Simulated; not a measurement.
**HfTeS: from a guess to a relaxed structure**

Aim: relax a trial structure of HfTeS and see where it ends.

Computed with an electronic-structure code (DFT PBE, scalar-relativistic, plane waves, PAW, unless a step's input says otherwise).

**1. The structure to begin with**

Symmetry: P-3m1, No. 164, trigonal system. Conventional cell: a = 4.526 Å, b = 4.526 Å, c = 10.516 Å, α = 90.00°, β = 90.00°, γ = 120.00°. Around Hf (site symmetry 3m) lie 3 S at 2.77 Å. Te (site symmetry 3m) is surrounded by 3 S at 2.85 Å. S (site symmetry 3m) has 3 Hf at 2.77 Å and 3 Te at 2.85 Å in its first shell of neighbours.

As a file:

```cif
data_structure
_symmetry_space_group_name_H-M 'P 1'
_symmetry_Int_Tables_number 1
_cell_length_a 4.5263
_cell_length_b 4.5263
_cell_length_c 10.5158
_cell_angle_alpha 90.000
_cell_angle_beta 90.000
_cell_angle_gamma 120.000
_cell_volume 186.58
loop_
_atom_site_label
_atom_site_type_symbol
_atom_site_fract_x
_atom_site_fract_y
_atom_site_fract_z
_atom_site_occupancy
Hf1 Hf 0.33333 0.66667 0.63450 1
Hf2 Hf 0.66667 0.33333 0.36550 1
Te1 Te 0.00000 0.00000 0.83052 1
Te2 Te 0.00000 0.00000 0.16948 1
S1 S 0.33333 0.66667 0.27699 1
S2 S 0.66667 0.33333 0.72301 1
```

The cell is invented: random cell by space group and Wyckoff sites (P-3m1, No. 164). The dimensions are guesses.

**2. A first look at the guess**

input.yaml

```yaml
crystal:
  lattice:
    - [4.52634164, 0.0, 0.0]
    - [-2.26317082, 3.91992684, 0.0]
    - [0.0, 0.0, 10.51580168]
  atoms:
    - { symbol: Hf, position: [0.33333333, 0.66666667, 0.63450353] }
    - { symbol: Hf, position: [0.66666667, 0.33333333, 0.36549647] }
    - { symbol: Te, position: [0.0, 0.0, 0.83051748] }
    - { symbol: Te, position: [0.0, 0.0, 0.16948252] }
    - { symbol: S, position: [0.33333333, 0.66666667, 0.27698536] }
    - { symbol: S, position: [0.66666667, 0.33333333, 0.72301464] }
basis:
  ecutwfc: 420
kpoints:
  mp_grid: { grid: [6, 6, 2] }
hamiltonian:
  xc: pbe
scf:
  occupations: { method: gaussian, width: 0.1 }
  lower_state_search: "off"
output:
  forces: true
  stress: true
  eigenvalues: true
```

The run is started by

```console
$ dft run input.yaml --threads 1 --pin off --max-ram 2560MiB --backend cpu --events-out ev --progress --plain --runs-dir out
```

What it wrote, cut to the lines that bear on the results:

```text
[...]
SCF converged after 9 iterations
Free energy (F): -47205.292915 eV
[...]
E sigma→0 (E₀):  -47205.272322 eV
Entropy (-TS):   -0.041185 eV (-6.864 meV/atom)
Fermi energy:    8.802426 eV
[...]
--- Forces (eV/Å), atoms counted from 1 ---
  atom   1  Hf     0.00000000     0.00000000     2.18735968
  atom   2  Hf    -0.00000000    -0.00000000    -2.18735968
  atom   3  Te    -0.00000000    -0.00000000    -0.30433835
  atom   4  Te     0.00000000     0.00000000     0.30433835
  atom   5  S      0.00000000    -0.00000000     3.31756012
  atom   6  S     -0.00000000     0.00000000    -3.31756012
[...]
--- Stress (GPa, compression-positive) ---
       -4.537809       0.000000      -0.000000
        0.000000      -4.537809       0.000000
       -0.000000       0.000000      -9.731435
  P = ⅓ Tr σ = -6.2690 GPa (-62.690 kbar)
--- Band table (eV; the first three rows and the last of 14) ---
[...]
```

Run time: 15 s. Hardware: 1 thread of Intel Xeon at 2.50GHz (Skylake/Cascade Lake), shared host; peak memory 0.52 GiB.

The probe gives pressure -6.3 GPa, largest force 3.32 eV/Å, gap on this mesh none (metal). A guess like this is first relaxed loosely on the coarse mesh.

(Continued in part 2 of 3.)
